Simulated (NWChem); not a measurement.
# bromotrifluoromethane (CBrF$_{3}$); SMILES FC(F)(F)Br

Results from NWChem. Structure relaxed at the PBE-D3(BJ)/def2-SVP level. Level TPSS/def2-SVPD: energy and gradient; each run changes one setting, and changes count from the defaults (medium grid, exact Coulomb integrals, symmetry on).

```csv
setting,size of the energy change (μHa),largest change of a gradient component (μHa/bohr)
defaults,< 10,< 30
coarse grid,200,200
extra-fine grid,< 10,< 30
"Coulomb fitting, Weigend set",300,70
symmetry off,< 10,other frame
```
